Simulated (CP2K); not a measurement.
# PM6 run of C2H8BN2P (SMILES C[B-]([NH3+])(P)C#N)

What is the energy difference between two shapes of C2H8BN2P at PM6? 

The results are computed with CP2K 2026.2.

2 further runs of the same task are left out: 2 set aside as unsound or not needed.

### 1 Starting point

C2H8BN2P has 14 atoms, charge 0, and is taken as a singlet. SMILES: `C[B-]([NH3+])(P)C#N`. The shape is that of a GFN2-xTB optimisation. This is one conformer, not always the lowest.

Bond lengths: C1–B2 1.617 Å, B2–N3 1.656 Å, B2–P4 2.001 Å, B2–C5 1.544 Å, C5–N6 1.149 Å, C1–H7 1.091 Å, C1–H8 1.088 Å, C1–H9 1.091 Å, N3–H10 1.017 Å, N3–H11 1.018 Å, N3–H12 1.018 Å, P4–H13 1.387 Å, P4–H14 1.382 Å. Some angles: C1–B2–N3 106.9°, C1–B2–P4 115.6°, C1–B2–C5 113.9°, N3–B2–P4 104.0°, N3–B2–C5 105.4°, P4–B2–C5 110.0°, B2–C5–N6 179.2°, B2–C1–H7 112.0°, B2–C1–H8 111.4°, B2–C1–H9 112.2°.

### 2 A single-point energy at PM6

gas.inp reads:

```
&GLOBAL
    PROJECT gas
    RUN_TYPE ENERGY
    PRINT_LEVEL MEDIUM
&END GLOBAL

&FORCE_EVAL
    METHOD Quickstep
    &DFT
        &QS
            METHOD PM6
            EPS_DEFAULT 1.0E-10
            &SE
                &COULOMB
                    CUTOFF [angstrom] 50
                    RC_RANGE [angstrom] 0
                &END COULOMB
                &EXCHANGE
                    CUTOFF [angstrom] 50
                    RC_RANGE [angstrom] 0
                &END EXCHANGE
            &END SE
        &END QS
        &POISSON
            PERIODIC NONE
            POISSON_SOLVER ANALYTIC
        &END POISSON
        &SCF
            SCF_GUESS ATOMIC
            EPS_SCF 1.0E-06
            MAX_SCF 30
            &OT
                MINIMIZER CG
                PRECONDITIONER FULL_ALL
            &END OT
            &OUTER_SCF
                EPS_SCF 1.0E-06
                MAX_SCF 8
            &END OUTER_SCF
        &END SCF
        &PRINT
            &MOMENTS
                PERIODIC F
                REFERENCE COM
                MAX_MOMENT 1
            &END MOMENTS
            &MO_CUBES
                NLUMO 3
                NHOMO -1
                WRITE_CUBE F
            &END MO_CUBES
            &HIRSHFELD OFF
            &END HIRSHFELD
        &END PRINT
    &END DFT
    &SUBSYS
        &CELL
            ABC 11.7 12.5 12.2
            PERIODIC NONE
        &END CELL
        &COORD
            C     -0.608470    -0.594540     1.187950
            B     -0.113770     0.152250    -0.158700
            N      1.383070     0.783670     0.163800
            P      0.190340    -1.033110    -1.742160
            C     -0.989050     1.358750    -0.562970
            N     -1.639060     2.252710    -0.878420
            H      0.070410    -1.394770     1.484840
            H     -1.588020    -1.047530     1.052610
            H     -0.697350     0.091990     2.030810
            H      2.012960     0.023010     0.408480
            H      1.732560     1.256550    -0.667420
            H      1.324790     1.443520     0.936540
            H      0.042170    -2.239780    -1.075160
            H     -1.120590    -1.052720    -2.180200
        &END COORD
        &TOPOLOGY
            &CENTER_COORDINATES
            &END CENTER_COORDINATES
        &END TOPOLOGY
    &END SUBSYS
&END FORCE_EVAL
```

The run is started by

```
OMP_NUM_THREADS=1 cp2k.psmp gas.inp > gas.out
```

Log:

```text
CP2K| version string:                                       CP2K version 2026.2
 CP2K| Input file name                                                   gas.inp

 GLOBAL| Basis set file name                                           BASIS_SET
 GLOBAL| Potential file name                                           POTENTIAL
 GLOBAL| Coordinate file name                                      __STD_INPUT__
 GLOBAL| Method name                                                        CP2K
 GLOBAL| Project name                                                        gas
 GLOBAL| Run type                                                         ENERGY
 GLOBAL| FFT library                                                       FFTW3
 GLOBAL| Diagonalization library                                       ScaLAPACK
 GLOBAL| Global print level                                               MEDIUM
 GLOBAL| Total number of message passing processes                             1
 GLOBAL| Number of threads for this process                                    1
 GLOBAL| CPU model name                                                  UNKNOWN

 CELL| Volume [angstrom^3]:                                          1784.250000
 CELL| Vector a [angstrom]:      11.700     0.000     0.000   |a| =    11.700000
 CELL| Vector b [angstrom]:       0.000    12.500     0.000   |b| =    12.500000
 CELL| Vector c [angstrom]:       0.000     0.000    12.200   |c| =    12.200000
 CELL| Angle (b,c), alpha [degree]:                                    90.000000
 CELL| Angle (a,c), beta  [degree]:                                    90.000000
 CELL| Angle (a,b), gamma [degree]:                                    90.000000
 CELL| Numerically orthorhombic:                                             YES
 CELL| Periodicity                                                          NONE

 GENERATE|  Preliminary Number of Bonds generated:                             0
 GENERATE|  Achieved consistency in connectivity generation.

                                   2008 - 2015

 SEMIEMPIRICAL|                             Coulomb Integral cutoff/taper values
 SEMIEMPIRICAL| Cutoff [a.u.]                                             94.486
 SEMIEMPIRICAL| Taper  [a.u.]                                             94.486
 SEMIEMPIRICAL| Range  [a.u.]                                              0.000

 SEMIEMPIRICAL|                            Exchange Integral cutoff/taper values
 SEMIEMPIRICAL| Cutoff [a.u.]                                             94.486
 SEMIEMPIRICAL| Taper  [a.u.]                                             94.486
 SEMIEMPIRICAL| Range  [a.u.]                                              0.000

 ATOMIC KIND INFORMATION

  1. Atomic kind: C                                     Number of atoms:       2

     Orbital Basis Set                                             Carbon_STO-6G

       Number of orbital shell sets:                                           2
       Number of orbital shells:                                               2
       Number of primitive Cartesian functions:                               12
       Number of Cartesian basis functions:                                    4
       Number of spherical basis functions:                                    4
       Norm type:                                                              2

     AE Potential information for                                         Carbon
       Gaussian exponent of the core charge distribution:               3.373250
       Electronic configuration (s p d ...):                       2   2   0   0

  2. Atomic kind: B                                     Number of atoms:       1

     Orbital Basis Set                                              Boron_STO-6G

       Number of orbital shell sets:                                           2
       Number of orbital shells:                                               2
       Number of primitive Cartesian functions:                               12
       Number of Cartesian basis functions:                                    4
       Number of spherical basis functions:                                    4
       Norm type:                                                              2

     AE Potential information for                                          Boron
       Gaussian exponent of the core charge distribution:               2.974420
       Electronic configuration (s p d ...):                       2   1   0   0

  3. Atomic kind: N                                     Number of atoms:       2

     Orbital Basis Set                                           Nitrogen_STO-6G

       Number of orbital shell sets:                                           2
       Number of orbital shells:                                               2
       Number of primitive Cartesian functions:                               12
       Number of Cartesian basis functions:                                    4
       Number of spherical basis functions:                                    4
       Norm type:                                                              2

     AE Potential information for                                       Nitrogen
       Gaussian exponent of the core charge distribution:               3.555556
       Electronic configuration (s p d ...):                       2   3   0   0

  4. Atomic kind: P                                     Number of atoms:       1

     Orbital Basis Set                                         Phosphorus_STO-6G

       Number of orbital shell sets:                                           3
       Number of orbital shells:                                               3
       Number of primitive Cartesian functions:                               18
       Number of Cartesian basis functions:                                   10
       Number of spherical basis functions:                                    9
       Norm type:                                                              2

     AE Potential information for                                     Phosphorus
       Gaussian exponent of the core charge distribution:               1.779993
       Electronic configuration (s p d ...):                       2   3   0   0

  5. Atomic kind: H                                     Number of atoms:       8

     Orbital Basis Set                                           Hydrogen_STO-6G

       Number of orbital shell sets:                                           1
       Number of orbital shells:                                               1
       Number of primitive Cartesian functions:                                6
       Number of Cartesian basis functions:                                    1
       Number of spherical basis functions:                                    1
       Norm type:                                                              2

     AE Potential information for                                       Hydrogen
       Gaussian exponent of the core charge distribution:              12.500000
       Electronic configuration (s p d ...):                       1   0   0   0

 MOLECULE KIND INFORMATION

 All atoms are their own molecule, skipping detailed information

 TOTAL NUMBERS AND MAXIMUM NUMBERS

  Total number of            - Atomic kinds:                                   5
                             - Atoms:                                         14
                             - Shell sets:                                    21
                             - Shells:                                        21
                             - Primitive Cartesian functions:                126
                             - Cartesian basis functions:                     38
                             - Spherical basis functions:                     37

  Maximum angular momentum of the orbital basis functions:                     2

 MODULE QUICKSTEP: ATOMIC COORDINATES IN ANGSTROM

   Atom Kind Element         X             Y             Z       Z(eff)     Mass
      1    1 C     6      5.054580      5.648995      7.362645   4.0000  12.0107
      2    2 B     5      5.549280      6.395785      6.015995   3.0000  10.8110
      3    3 N     7      7.046120      7.027205      6.338495   5.0000  14.0067
[... 10 lines of this table left out ...]
     14    5 H     1      4.542460      5.190815      3.994495   1.0000   1.0079

 SCF PARAMETERS         Density guess:                                    ATOMIC
                        --------------------------------------------------------
                        max_scf:                                              30
                        max_scf_history:                                       0
                        max_diis:                                              4
                        --------------------------------------------------------
                        eps_scf:                                        1.00E-06
                        eps_scf_history:                                0.00E+00
                        eps_diis:                                       0.00E+00
                        eps_eigval:                                     1.00E-05
                        --------------------------------------------------------
                        level_shift [a.u.]:                             0.000000
                        --------------------------------------------------------
                        Outer loop SCF in use
                        No variables optimised in outer loop
                        eps_scf                                         1.00E-06
                        max_scf                                                8
                        No outer loop optimization
                        step_size                                       5.00E-01

 PW_GRID| Information for grid number                                          1
 PW_GRID| Cutoff [a.u.]                                                      1.0
 PW_GRID| spherical cutoff:                                                   NO
 PW_GRID|   Bounds   1             -4       4                Points:           9
 PW_GRID|   Bounds   2             -6       5                Points:          12
 PW_GRID|   Bounds   3             -6       5                Points:          12
 PW_GRID| Volume element (a.u.^3)   9.291         Volume (a.u.^3)     12040.7160
 PW_GRID| Grid span                                                    FULLSPACE

 POISSON| Solver                                                        ANALYTIC
 POISSON| Periodicity                                                       NONE

 Extrapolation method: initial_guess

 Number of electrons:                                                         34
 Number of occupied orbitals:                                                 17
 Number of molecular orbitals:                                                17

 Number of orbital functions:                                                 37
 Number of independent orbital functions:                                     37

 SCF WAVEFUNCTION OPTIMIZATION

  ----------------------------------- OT ---------------------------------------
  Minimizer      : CG                  : conjugate gradient
  Preconditioner : FULL_ALL            : diagonalization, state selective
  Precond_solver : DEFAULT
  Line search    : 2PNT                : 2 energies, one gradient
  stepsize       :    0.15000000                  energy_gap     :    0.08000000
  eps_taylor     :   0.10000E-15                  max_taylor     :             4
  ----------------------------------- OT ---------------------------------------

  Step     Update method      Time    Convergence         Total energy    Change
  ------------------------------------------------------------------------------
     1 OT CG       0.15E+00    0.0     0.35143503       -24.5463737783 -2.45E+01
     - OT LS       0.10E+00    0.0                      -27.4409354517
     2 OT CG       0.10E+00    0.0     0.33602412       -28.2416774621 -3.70E+00
[... 55 lines of this table left out ...]
    30 OT CG       0.66E-01    0.0     0.00183305       -33.4863543864 -9.75E-05

  Leaving inner SCF loop after reaching    30 steps.

  Core-core repulsion energy [eV]:                           2692.40191358136462
  Core Hamiltonian energy [eV]:                             -1442.77601148315875
  Two-electron integral energy [eV]:                        -4321.67189052462709
  Electronic energy [eV]:                                   -3603.61195674547253

  Total energy [eV]:                                         -911.21004316410767

  Atomic reference energy [eV]:                               911.34398377167474
  Heat of formation [kcal/mol]:                                 3.08874403215445

  outer SCF iter =    1 RMS gradient =   0.18E-02 energy =        -33.4863543864

  ----------------------------------- OT ---------------------------------------
  Minimizer      : CG                  : conjugate gradient
  Preconditioner : FULL_ALL            : diagonalization, state selective
  Precond_solver : DEFAULT
  Line search    : 2PNT                : 2 energies, one gradient
  stepsize       :    0.15000000                  energy_gap     :    0.08000000
  eps_taylor     :   0.10000E-15                  max_taylor     :             4
  ----------------------------------- OT ---------------------------------------

  Step     Update method      Time    Convergence         Total energy    Change
  ------------------------------------------------------------------------------
     1 OT CG       0.15E+00    0.0     0.00224594       -33.4864392177 -8.48E-05
     - OT LS       0.35E+00    0.0                      -33.4868117427
     2 OT CG       0.35E+00    0.0     0.00031740       -33.4869867539 -5.48E-04
[... 9 lines of this table left out ...]
     7 OT CG       0.41E+00    0.0     0.00000033       -33.4869990547 -1.41E-10

  *** SCF run converged in     7 steps ***

  Core-core repulsion energy [eV]:                           2692.40191358136462
  Core Hamiltonian energy [eV]:                             -1442.66277669931105
  Two-electron integral energy [eV]:                        -4321.93344472757599
  Electronic energy [eV]:                                   -3603.62949906309905

  Total energy [eV]:                                         -911.22758548173442

  Atomic reference energy [eV]:                               911.34398377167474
  Heat of formation [kcal/mol]:                                 2.68420854539049

  outer SCF iter =    2 RMS gradient =   0.33E-06 energy =        -33.4869990547
  outer SCF loop converged in   2 iterations or   72 steps

 POPULATION ANALYSIS

  # Atom   Element   Kind        Atomic population                    Net charge
       1      C         1                 4.507642                     -0.507642
       5      C         1                 3.973898                      0.026102
       2      B         2                 3.213337                     -0.213337
[... 10 lines of this table left out ...]
      14      H         5                 0.962619                      0.037381
 # Total charge                          34.000000                      0.000000

 SE_DIPOLE| Dipole type                                             non-periodic
 SE_DIPOLE| Moment [a.u.]          -2.24870225       0.46535346      -1.39668054
 SE_DIPOLE| Moment [Debye]         -5.71563048       1.18281039      -3.55000749
 SE_DIPOLE| Derivative [a.u.]       0.00000000       0.00000000       0.00000000

 *** WARNING in qs_scf_post_se.F:140 :: Printing of MO cube files not ***
 *** implemented for Semi-Empirical method.                           ***

 ENERGY| Total FORCE_EVAL ( QS ) energy [hartree]            -33.486999054705691

 MEMORY| Estimated peak process memory [MiB]                                 139

 -------------------------------------------------------------------------------
 ----                             MULTIGRID INFO                            ----
 -------------------------------------------------------------------------------
 total grid count     :          3660              cutoff [a.u.]            1.00

 -------------------------------------------------------------------------------
 -                                                                             -
 -                                T I M I N G                                  -
 -                                                                             -
 -------------------------------------------------------------------------------
 SUBROUTINE                       CALLS  ASD         SELF TIME        TOTAL TIME
                                MAXIMUM       AVERAGE  MAXIMUM  AVERAGE  MAXIMUM
 CP2K                                 1  1.0    0.002    0.002    0.337    0.337
 qs_energies                          1  2.0    0.000    0.000    0.330    0.330
 scf_env_do_scf                       1  3.0    0.000    0.000    0.327    0.327
 scf_env_do_scf_inner_loop           72  4.0    0.003    0.003    0.318    0.318
 qs_scf_new_mos                      72  5.0    0.000    0.000    0.277    0.277
 qs_scf_loop_do_ot                   72  6.0    0.000    0.000    0.276    0.276
 ot_scf_mini                         72  7.0    0.000    0.000    0.257    0.257
 dbcsr_multiply_generic            1045 10.0    0.015    0.015    0.230    0.230
 ot_mini                             72  8.0    0.000    0.000    0.129    0.129
 qs_ot_get_derivative                37  9.0    0.000    0.000    0.105    0.105
 make_m2s                          2090 11.0    0.007    0.007    0.098    0.098
 qs_ot_get_p                         74  7.9    0.000    0.000    0.096    0.096
 qs_ot_get_derivative_diag           29 10.0    0.000    0.000    0.063    0.063
 multiply_cannon                   1045 11.0    0.036    0.036    0.063    0.063
 make_images                       2090 12.0    0.019    0.019    0.053    0.053
 -------------------------------------------------------------------------------

 -------------------------------------------------------------------------------
```

Run time: 0.54 s. Hardware: 1 thread of Arm Neoverse V2, shared host.

(Part 1 of 2 ends here.)
